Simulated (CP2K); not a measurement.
# CH5ClNSn (SMILES C[NH][SnH][Cl]): PM6

Aim: the energy change on altering one bond length of CH5ClNSn at PM6, from 2 runs. 

The calculation is run with CP2K 2026.2.

4 further runs of the same task are left out: 1 that didn't finish, 3 set aside as unsound or not needed.

## 1. Starting point

CH5ClNSn: 9 atoms, total charge 0, spin state doublet. SMILES: `C[NH][SnH][Cl]`. Geometry: a GFN2-xTB relaxation, a rough one for these elements and not checked as a minimum. This is one conformer, not always the lowest.

Bond lengths: C1–N2 1.425 Å, N2–Sn3 2.168 Å, Sn3–Cl4 2.374 Å, C1–H5 1.088 Å, C1–H6 1.096 Å, C1–H7 1.097 Å, N2–H8 1.013 Å, Sn3–H9 1.926 Å. Some angles: C1–N2–Sn3 129.8°, N2–Sn3–Cl4 96.6°, C1–N2–H8 110.0°, Sn3–N2–H8 116.8°, N2–C1–H5 109.2°, N2–C1–H6 110.0°, N2–C1–H7 112.4°, N2–Sn3–H9 86.1°, Cl4–Sn3–H9 103.4°, H5–C1–H6 108.7°.

## 2. The energy at PM6

The input, molecule.inp:

```
&FORCE_EVAL
 METHOD QUICKSTEP
 &DFT
  MULTIPLICITY 2
  SPIN_POLARIZED T
  &QS
   METHOD PM6
   EPS_DEFAULT 1.0E-10
   &SE
    &COULOMB
     CUTOFF [angstrom] 50
     RC_RANGE [angstrom] 0
    &END COULOMB
    &EXCHANGE
     CUTOFF [angstrom] 50
     RC_RANGE [angstrom] 0
    &END EXCHANGE
   &END SE
  &END QS
  &POISSON
   PERIODIC NONE
   POISSON_SOLVER ANALYTIC
  &END POISSON
  &SCF
   SCF_GUESS ATOMIC
   EPS_SCF 1.0E-06
   MAX_SCF 150
   &DIAGONALIZATION
    ALGORITHM STANDARD
   &END DIAGONALIZATION
   &MIXING
    METHOD DIRECT_P_MIXING
    ALPHA 0.4
   &END MIXING
  &END SCF
  &PRINT
   &MOMENTS
    PERIODIC F
    REFERENCE COM
    MAX_MOMENT 1
   &END MOMENTS
   &MO ON
    ENERGIES T
    OCCUPATION_NUMBERS T
    NDIGITS 6
    &EACH
     QS_SCF 0
    &END EACH
    ADD_LAST NUMERIC
   &END MO
   &HIRSHFELD OFF
   &END HIRSHFELD
  &END PRINT
 &END DFT
 &SUBSYS
  &CELL
   ABC 16.2 16.8 14.1
   PERIODIC NONE
  &END CELL
  &COORD
   SCALED T
   C    0.44582593   0.59696845   0.51316206
   N    0.43034321   0.51935893   0.47645213
   Sn   0.51624383   0.42970298   0.42650957
   Cl   0.62836111   0.46767202   0.52503014
   H    0.50949815   0.60044583   0.53724220
   H    0.40501543   0.60880000   0.57349043
   H    0.43435000   0.64383571   0.46064645
   H    0.37163889   0.51583631   0.45196489
   H    0.45526728   0.35616429   0.50440745
  &END COORD
 &END SUBSYS
&END FORCE_EVAL

&GLOBAL
 PROJECT molecule
 RUN_TYPE ENERGY
 PRINT_LEVEL MEDIUM
&END GLOBAL
```

Launch:

```
$ OMP_NUM_THREADS=1 cp2k.psmp molecule.inp > molecule.out
```

The program printed:

```text
CP2K| version string:                                       CP2K version 2026.2
[...]
 GLOBAL| Method name                                                        CP2K
[...]
 GLOBAL| Run type                                                         ENERGY
[...]
                             - Atoms:                                          9
[...]
                             - Spherical basis functions:                     26
[...]
 Number of electrons:                                                         13
[...]
     1 P_Mix/Diag. 0.40E+00    0.0     0.47466496       -20.5431991318 -2.05E+01
[...]
    28 DIIS/Diag.  0.16E-06    0.0     0.00000069       -25.6288516741  1.45E-12
  *** SCF run converged in    28 steps ***
  Core-core repulsion energy [eV]:                           1341.03935075018285
  Core Hamiltonian energy [eV]:                             -1106.07647995955813
  Two-electron integral energy [eV]:                        -1864.71878299231935
  Electronic energy [eV]:                                   -2038.43587145571769
  Total energy [eV]:                                         -697.39652070553484
  Atomic reference energy [eV]:                               698.63203383783764
  Heat of formation [kcal/mol]:                                28.49161194179242
[...]
 SE_DIPOLE| Moment [Debye]          5.05532704      -1.68617725       0.44136514
 SE_DIPOLE| Derivative [a.u.]       0.00000000       0.00000000       0.00000000
 ENERGY| Total FORCE_EVAL ( QS ) energy [hartree]            -25.628851674057898
[...]
```

Run time: 0.99 s. Hardware: 1 thread of Intel Xeon 6975P-C (Granite Rapids), shared host; peak memory 0.19 GiB.

## 3. The distorted shape

The input, calc.inp:

```
&GLOBAL
  PROJECT calc
  RUN_TYPE ENERGY
  PRINT_LEVEL MEDIUM
&END GLOBAL

&FORCE_EVAL
  METHOD Quickstep
  &DFT
    CHARGE 0
    MULTIPLICITY 2
    SPIN_POLARIZED T
    # Quickstep
    &QS
      METHOD PM6
      EPS_DEFAULT 1.0E-10
      &SE
        &COULOMB
          CUTOFF [angstrom] 50
          RC_RANGE [angstrom] 0
        &END COULOMB
        &EXCHANGE
          CUTOFF [angstrom] 50
          RC_RANGE [angstrom] 0
        &END EXCHANGE
      &END SE
    &END QS
    # cluster boundary conditions
    &POISSON
      PERIODIC NONE
      POISSON_SOLVER ANALYTIC
    &END POISSON
    &SCF
      SCF_GUESS ATOMIC
      EPS_SCF 1.0E-06
      MAX_SCF 150
      &DIAGONALIZATION
        ALGORITHM STANDARD
      &END DIAGONALIZATION
      &MIXING
        METHOD DIRECT_P_MIXING
        ALPHA 0.4
      &END MIXING
    &END SCF
    # extra output
    &PRINT
      &MOMENTS
        PERIODIC F
        REFERENCE COM
        MAX_MOMENT 1
      &END MOMENTS
      &MO ON
        ENERGIES T
        OCCUPATION_NUMBERS T
        NDIGITS 6
        &EACH
          QS_SCF 0
        &END EACH
        ADD_LAST NUMERIC
      &END MO
      &HIRSHFELD OFF
      &END HIRSHFELD
    &END PRINT
  &END DFT
  # structure
  &SUBSYS
    # box in angstrom
    &CELL
      ABC [angstrom] 16.3 17 14.1
      PERIODIC NONE
    &END CELL
    &COORD
      SCALED T
      C    0.44189006   0.60025724   0.51565890
      N    0.42650233   0.52356076   0.47894897
      Sn   0.52041239   0.42610041   0.42401273
      Cl   0.63184184   0.46362276   0.52253330
      H    0.50517166   0.60369371   0.53973904
      H    0.40132994   0.61194959   0.57598727
      H    0.43048454   0.64657312   0.46314330
      H    0.36815816   0.52007959   0.45446174
      H    0.45980994   0.35342688   0.50191060
    &END COORD
  &END SUBSYS
&END FORCE_EVAL
```

Launch:

```
$ OMP_NUM_THREADS=1 cp2k.psmp -i calc.inp > calc.out 2>&1
```

The program printed:

```text
CP2K| version string:                                       CP2K version 2026.2
[...]
 GLOBAL| Method name                                                        CP2K
[...]
 GLOBAL| Run type                                                         ENERGY
[...]
                             - Atoms:                                          9
[...]
                             - Spherical basis functions:                     26
[...]
 Number of electrons:                                                         13
[...]
     1 P_Mix/Diag. 0.40E+00    0.0     0.47888489       -20.5898669799 -2.06E+01
[...]
    25 DIIS/Diag.  0.21E-06    0.0     0.00000084       -25.6208897587 -7.72E-12
  *** SCF run converged in    25 steps ***
  Core-core repulsion energy [eV]:                           1309.23102790826169
  Core Hamiltonian energy [eV]:                             -1102.49453441077412
  Two-electron integral energy [eV]:                        -1807.83271893575602
  Electronic energy [eV]:                                   -2006.41089387865213
  Total energy [eV]:                                         -697.17986597039044
  Atomic reference energy [eV]:                               698.63203383783764
  Heat of formation [kcal/mol]:                                33.48778922044411
[...]
 SE_DIPOLE| Moment [Debye]          5.71042480      -2.40608205      -0.27651924
 SE_DIPOLE| Derivative [a.u.]       0.00000000       0.00000000       0.00000000
 ENERGY| Total FORCE_EVAL ( QS ) energy [hartree]            -25.620889758696059
[...]
```

Run time: 1.1 s. Hardware: 1 thread of Intel Xeon 6975P-C (Granite Rapids), shared host; peak memory 0.18 GiB.

## 4. Outcome

Level: PM6.

```
                                                          quantity          value
                                         first shape: total energy   -25.62885 Eh
                                        first shape: dipole moment         5.35 D
                   first shape: HOMO energy (highest over α and β)       -8.09 eV
                                    first shape: heat of formation  28.5 kcal/mol
                                     distorted shape: total energy   -25.62089 Eh
                                    distorted shape: dipole moment         6.20 D
               distorted shape: HOMO energy (highest over α and β)       -7.85 eV
                                distorted shape: heat of formation  33.5 kcal/mol
energy change with the N2–Sn3 bond stretched from 2.168 to 2.385 Å       0.217 eV
```

With the N2–Sn3 bond stretched from 2.168 to 2.385 Å the energy rises by 0.22 eV (5.0 kcal/mol). The first shape isn't relaxed at this level, so the change isn't measured from a minimum.
